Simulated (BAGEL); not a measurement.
# HF/STO-3G (density fitting with cc-pvqz-jkfit) run of Si2H4OF2 (SMILES O[SiH](F)[SiH2]F)

What is the vertical ionisation energy of Si2H4OF2 at HF/STO-3G (density fitting with cc-pvqz-jkfit)? 

The results are computed with BAGEL 1.2.2.

### 1 The system as given

Si2H4OF2 has 9 atoms, charge 0, and is taken as a singlet. SMILES: `O[SiH](F)[SiH2]F`. The shape is that of a PBE0-D4/def2-TZVP optimisation. This is one conformer, not always the lowest.

Bond lengths: O1–Si2 1.634 Å, Si2–F3 1.601 Å, Si2–Si4 2.358 Å, Si4–F5 1.612 Å, O1–H6 0.959 Å, Si2–H7 1.480 Å, Si4–H8 1.485 Å, Si4–H9 1.487 Å. Some angles: O1–Si2–F3 110.8°, O1–Si2–Si4 109.5°, F3–Si2–Si4 107.8°, Si2–Si4–F5 106.0°, O1–Si2–H7 106.2°, F3–Si2–H7 107.1°, Si4–Si2–H7 115.4°, Si2–O1–H6 118.4°, Si2–Si4–H8 114.0°, Si2–Si4–H9 111.6°.

### 2 A single-point energy at HF/STO-3G (density fitting with cc-pvqz-jkfit)

File input.json:

```json
{ "bagel": [

{
  "title": "molecule",
  "basis": "sto-3g",
  "df_basis": "cc-pvqz-jkfit",
  "angstrom": true,
  "geometry": [
    { "atom": "O", "xyz": [    0.844300,    1.766700,   -0.485000 ] },
    { "atom": "Si", "xyz": [    0.969400,    0.137800,   -0.453100 ] },
    { "atom": "F", "xyz": [    0.986700,   -0.459700,   -1.938500 ] },
    { "atom": "Si", "xyz": [   -0.894000,   -0.772400,    0.668300 ] },
    { "atom": "F", "xyz": [   -2.133900,    0.202600,    0.333800 ] },
    { "atom": "H", "xyz": [   -0.014200,    2.154900,   -0.665100 ] },
    { "atom": "H", "xyz": [    2.284600,   -0.163900,    0.153800 ] },
    { "atom": "H", "xyz": [   -1.253000,   -2.143900,    0.226600 ] },
    { "atom": "H", "xyz": [   -0.701500,   -0.768300,    2.142300 ] }
  ]
},
{
  "title": "hf"
},
{
  "title": "print",
  "file": "orbitals.molden",
  "orbitals": true
}

]}
```

Started as:

```
$ BAGEL_NUM_THREADS=1 BAGEL input.json > input.out
```

The log of the run:

```text
* using 1 threads per process

  ===============================================================
  ===============================================================

  *** Geometry ***

  { "atom" : "O", "xyz" : [      1.595496,      3.338579,     -0.916517 ] },
  { "atom" : "Si", "xyz" : [      1.831901,      0.260404,     -0.856235 ] },
  { "atom" : "F", "xyz" : [      1.864593,     -0.868707,     -3.663234 ] },
  { "atom" : "Si", "xyz" : [     -1.689415,     -1.459624,      1.262904 ] },
  { "atom" : "F", "xyz" : [     -4.032487,      0.382859,      0.630791 ] },
  { "atom" : "H", "xyz" : [     -0.026834,      4.072171,     -1.256857 ] },
  { "atom" : "H", "xyz" : [      4.317268,     -0.309726,      0.290640 ] },
  { "atom" : "H", "xyz" : [     -2.367827,     -4.051384,      0.428212 ] },
  { "atom" : "H", "xyz" : [     -1.325643,     -1.451877,      4.048360 ] },

  Number of auxiliary basis functions:      818

  Since a DF basis is specified, we compute 2- and 3-index integrals:
    o Being stored without compression. Storage requirement is 0.009 GB

  Number of basis functions:       37
  Number of electrons      :       58

    * METHOD: MOLECULE                             0.85

  *** RHF ***

  === Nuclear Repulsion ===
   307.6913627647

      * DIIS with orbital gradients will be used.

  === RHF iteration (sto-3g) ===
      0       -843.35759199          0.01584329           0.08
      1       -843.49304206          0.00345854           0.08
      2       -843.49999466          0.00089127           0.08
      3       -843.50077591          0.00016025           0.08
      4       -843.50080007          0.00003819           0.08
      5       -843.50080156          0.00000452           0.08
      6       -843.50080158          0.00000106           0.08
      7       -843.50080158          0.00000034           0.08
      8       -843.50080158          0.00000008           0.08
      9       -843.50080158          0.00000002           0.08
     10       -843.50080158          0.00000000           0.08
    * SCF iteration converged.

    * Permanent dipole moment:
           (    0.088193,     0.319564,    -0.337859) a.u.

    * METHOD: HF                                   1.04

    * METHOD: PRINT                                0.00

  ===============================================================
```

It took 2.1 s on 1 thread of Intel Xeon Platinum 8259CL at 2.50GHz (Skylake/Cascade Lake), shared host; peak memory 0.099 GiB.

### 3 The doublet cation at the same level

File calc.json:

```json
{ "bagel": [

{
  "title": "molecule",
  "basis": "sto-3g",
  "df_basis": "cc-pvqz-jkfit",
  "angstrom": true,
  "geometry": [
    { "atom": "O", "xyz": [    0.844300,    1.766700,   -0.485000 ] },
    { "atom": "Si", "xyz": [    0.969400,    0.137800,   -0.453100 ] },
    { "atom": "F", "xyz": [    0.986700,   -0.459700,   -1.938500 ] },
    { "atom": "Si", "xyz": [   -0.894000,   -0.772400,    0.668300 ] },
    { "atom": "F", "xyz": [   -2.133900,    0.202600,    0.333800 ] },
    { "atom": "H", "xyz": [   -0.014200,    2.154900,   -0.665100 ] },
    { "atom": "H", "xyz": [    2.284600,   -0.163900,    0.153800 ] },
    { "atom": "H", "xyz": [   -1.253000,   -2.143900,    0.226600 ] },
    { "atom": "H", "xyz": [   -0.701500,   -0.768300,    2.142300 ] }
  ]
},
{
  "title": "uhf",
  "charge": 1,
  "nopen": 1
},
{
  "title": "print",
  "file": "orbitals.molden",
  "orbitals": true
}

]}
```

Started as:

```
$ BAGEL_NUM_THREADS=1 BAGEL calc.json > calc.out
```

The log of the run:

```text
* using 1 threads per process

  ===============================================================
  ===============================================================

  *** Geometry ***

  { "atom" : "O", "xyz" : [      1.595496,      3.338579,     -0.916517 ] },
  { "atom" : "Si", "xyz" : [      1.831901,      0.260404,     -0.856235 ] },
  { "atom" : "F", "xyz" : [      1.864593,     -0.868707,     -3.663234 ] },
  { "atom" : "Si", "xyz" : [     -1.689415,     -1.459624,      1.262904 ] },
  { "atom" : "F", "xyz" : [     -4.032487,      0.382859,      0.630791 ] },
  { "atom" : "H", "xyz" : [     -0.026834,      4.072171,     -1.256857 ] },
  { "atom" : "H", "xyz" : [      4.317268,     -0.309726,      0.290640 ] },
  { "atom" : "H", "xyz" : [     -2.367827,     -4.051384,      0.428212 ] },
  { "atom" : "H", "xyz" : [     -1.325643,     -1.451877,      4.048360 ] },

  Number of auxiliary basis functions:      818

  Since a DF basis is specified, we compute 2- and 3-index integrals:
    o Being stored without compression. Storage requirement is 0.009 GB

  Number of basis functions:       37
  Number of electrons      :       58

    * METHOD: MOLECULE                             0.84

  *** Open-shell HF ***

  === Nuclear Repulsion ===
   307.6913627647

      * DIIS with orbital gradients will be used.

  === UHF iteration (sto-3g) ===
      0       -843.02038864          0.03710788           0.16
      1       -843.20385308          0.01430325           0.15
      2       -843.22686040          0.00487564           0.15
      3       -843.23097748          0.00147188           0.15
      4       -843.23268820          0.00109318           0.15
      5       -843.23428167          0.00109577           0.15
      6       -843.23594508          0.00107431           0.17
      7       -843.23659022          0.00108392           0.15
      8       -843.23107688          0.00163161           0.15
      9       -843.23343339          0.00145714           0.15
     10       -843.23795619          0.00152057           0.15
     11       -843.23542612          0.00165809           0.16
     12       -843.23619670          0.00138348           0.15
     13       -843.23462546          0.00149926           0.15
     14       -843.23600495          0.00095063           0.16
     15       -843.23784668          0.00109571           0.16
     16       -843.19396064          0.01434246           0.16
     17       -843.21524276          0.00852518           0.19
     18       -843.22810571          0.00336095           0.15
     19       -843.23058951          0.00193161           0.15
     20       -843.23391326          0.00139784           0.15
     21       -843.23492072          0.00146158           0.15
     22       -843.22975747          0.00225838           0.15
     23       -843.23668727          0.00133506           0.15
     24       -843.23857100          0.00134176           0.15
     25       -843.23581869          0.00146533           0.15
     26       -843.23873080          0.00160174           0.16
     27       -843.24110942          0.00148962           0.15
     28       -843.23491160          0.00099132           0.15
     29       -843.23943528          0.00121770           0.15
     30       -843.21020676          0.01024150           0.15
     31       -843.22247865          0.00582464           0.15
     32       -843.17296844          0.01884091           0.16
     33       -843.21786150          0.00742668           0.15
     34       -843.23379165          0.00137598           0.15
     35       -843.23388856          0.00143341           0.15
     36       -843.23449374          0.00138095           0.15
     37       -843.23630770          0.00135649           0.15
     38       -843.22840621          0.00290126           0.15
     39       -843.23177018          0.00199997           0.15
     40       -843.23200456          0.00241049           0.15
     41       -843.23278182          0.00204029           0.15
     42       -843.23233275          0.00203218           0.15
     43       -843.23663687          0.00146225           0.15
     44       -843.23780726          0.00138475           0.15
     45       -843.23786494          0.00139918           0.15
     46       -843.24251306          0.00110633           0.15
     47       -843.24630858          0.00100529           0.15
     48       -843.24087852          0.00132481           0.15
     49       -843.24442879          0.00133005           0.15
     50       -843.24090885          0.00129650           0.15
     51       -843.24769684          0.00052845           0.15
     52       -843.24488258          0.00169912           0.16
     53       -843.24921837          0.00038332           0.15
     54       -843.24928274          0.00103931           0.15
     55       -843.24904640          0.00075705           0.15
     56       -843.24929684          0.00034993           0.15
     57       -843.24906874          0.00058529           0.16
     58       -843.24960607          0.00022900           0.15
     59       -843.24982133          0.00013412           0.15
     60       -843.24987290          0.00006441           0.15
     61       -843.24988385          0.00002334           0.15
     62       -843.24988481          0.00001303           0.15
     63       -843.24988515          0.00000348           0.16
     64       -843.24988522          0.00000251           0.15
     65       -843.24988526          0.00000199           0.15
     66       -843.24988528          0.00000132           0.19
     67       -843.24988529          0.00000086           0.16
     68       -843.24988529          0.00000048           0.16
     69       -843.24988529          0.00000027           0.16
     70       -843.24988529          0.00000009           0.16
     71       -843.24988529          0.00000004           0.16
     72       -843.24988529          0.00000002           0.16
     73       -843.24988529          0.00000001           0.16
     74       -843.24988529          0.00000001           0.15
    * SCF iteration converged.

    * S^2 (UHF) is 0.7630

    * Permanent dipole moment:
           (   -0.737121,    -1.310394,    -0.106828) a.u.

    * METHOD: UHF                                 11.78

    * METHOD: PRINT                                0.00

  ===============================================================
```

Run time: 13 s. Hardware: 1 thread of Intel Xeon Platinum 8259CL at 2.50GHz (Skylake/Cascade Lake), shared host; peak memory 0.099 GiB.

### 4 Summary of results

At HF/STO-3G (density fitting with cc-pvqz-jkfit):

| quantity | value |
| --- | --- |
| singlet Si2H4OF2: total energy | -843.50080 Eh |
| singlet Si2H4OF2: dipole moment | 1.20 D |
| singlet Si2H4OF2: HOMO energy | -7.85 eV |
| singlet Si2H4OF2: LUMO energy | 10.11 eV |
| singlet Si2H4OF2: HOMO–LUMO gap | 17.96 eV |
| doublet cation: total energy | -843.24989 Eh |
| doublet cation: ⟨S²⟩ | 0.763 |
| vertical ionisation energy (to the doublet cation) | 6.828 eV |

In words: Removing an electron at fixed nuclei costs 6.83 eV (157 kcal/mol). −ε(HOMO) before ionisation, 7.85 eV, is 1.02 eV above this ionisation energy. In a minimal basis such a difference can be off by several eV, whatever the method.
